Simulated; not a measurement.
# Rb7Br: one candidate of a structure search, part 3 of 3

Aim: relax a trial structure of Rb7Br and see where it ends.

DFT PBE, scalar-relativistic, plane waves, PAW.

## (6) Changing settings: occupations.width 0.025

Input file input.yaml:

```yaml
crystal:
  lattice:
    - [0.0, 6.7770089491, 6.7770089491]
    - [6.7770089491, 0.0, 6.7770089491]
    - [6.7770089491, 6.7770089491, 0.0]
  atoms:
    - { symbol: Rb, position: [0.5, 0.5, 0.5] }
    - { symbol: Rb, position: [0.5, 0.0, 0.0] }
    - { symbol: Rb, position: [0.5, 0.0, 0.5] }
    - { symbol: Rb, position: [0.0, 0.5, 0.5] }
    - { symbol: Rb, position: [0.0, 0.5, 0.0] }
    - { symbol: Rb, position: [0.5, 0.5, 0.0] }
    - { symbol: Rb, position: [0.0, 0.0, 0.5] }
    - { symbol: Br, position: [0.0, 0.0, 0.0] }
basis:
  ecutwfc: 420
kpoints:
  mp_grid: { grid: [6, 6, 6] }
hamiltonian:
  xc: pbe
scf:
  occupations: { method: gaussian, width: 0.025 }
output:
  forces: true
  eigenvalues: true
  stress: true
```

Launch:

```sh
> dft run input.yaml --threads 1 --pin off --max-ram 2560MiB --backend cpu --events-out ev --progress --plain --runs-dir out
```

Standard output (excerpt; [...] marks lines left out):

```text
Warning: RAYON_NUM_THREADS=1 ignored (pool sized by the plan → 1); use --threads N
[...]
Pseudopotentials: kind: paw
Pseudopotential: Rb, paw, valence charge 9, recommended cutoff 420 eV (normal), Rb.paw
Pseudopotential: Br, paw, valence charge 7, recommended cutoff 420 eV (normal), Br.paw
Functional definition: PBE
[...]
Crystal: 8 atoms, lattice volume = 622.507 Å³
[...]
  atom   5  Rb    -0.00000000     0.00000000    -0.00000000
  atom   6  Rb     0.00000000    -0.00000000     0.00000000
  atom   7  Rb    -0.00000000     0.00000000    -0.00000000
  atom   8  Br    -0.00000000     0.00000000    -0.00000000
[...]
--- Stress (GPa, compression-positive) ---
        0.012048       0.000000       0.000000
        0.000000       0.012048       0.000000
       -0.000000      -0.000000       0.012048
  P = ⅓ Tr σ = 0.0120 GPa (0.120 kbar)
--- Band table (eV; the first three rows and the last of 16) ---
[...]
```

Wall time 53 s (1 thread of Intel Xeon at 2.50GHz (Skylake/Cascade Lake), shared host); peak memory 0.89 GiB.

| run | ending | energy change | pressure (GPa) | gap (eV) | force (eV/Å) | cycles | time |
| --- | --- | --- | --- | --- | --- | --- | --- |
| step 5 | converged | 0 | 0.0 | 0.00 | 0.00 | - | 2 min |
| variant | converged | -0.2 meV/atom (σ→0) | 0.0 | 0.00 | 0.00 | 7 | 53 s |

Changing the smearing hardly moves the energy: -0.2 meV/atom.

## (7) What came out

What follows sums up all 3 parts. Changes of volume or cell count from the first structure of part 1.

```
                              quantity                                                                         value
symmetry at the end (tolerance 0.05 Å)                                                   space group Fm-3m (No. 225)
                     conventional cell  a = 13.554 Å, b = 13.554 Å, c = 13.554 Å, α = 90.00°, β = 90.00°, γ = 90.00°
                                volume                                                                 77.81 Å³/atom
              energy over the elements                                                                 -0.26 eV/atom
                       gap on the mesh                                                                  none (metal)
```

**Reading.** The space group Fm-3m (No. 225) is kept, and the volume per atom grows by 98.2 % from the first guess. It lies below the elements, which doesn't yet make it stable: competing phases were not computed in this session. No finished test with a distortion of lower symmetry is shown, so the end may be a saddle point. Spin polarisation is off in the runs that give these values; a magnetic solution could lie lower.
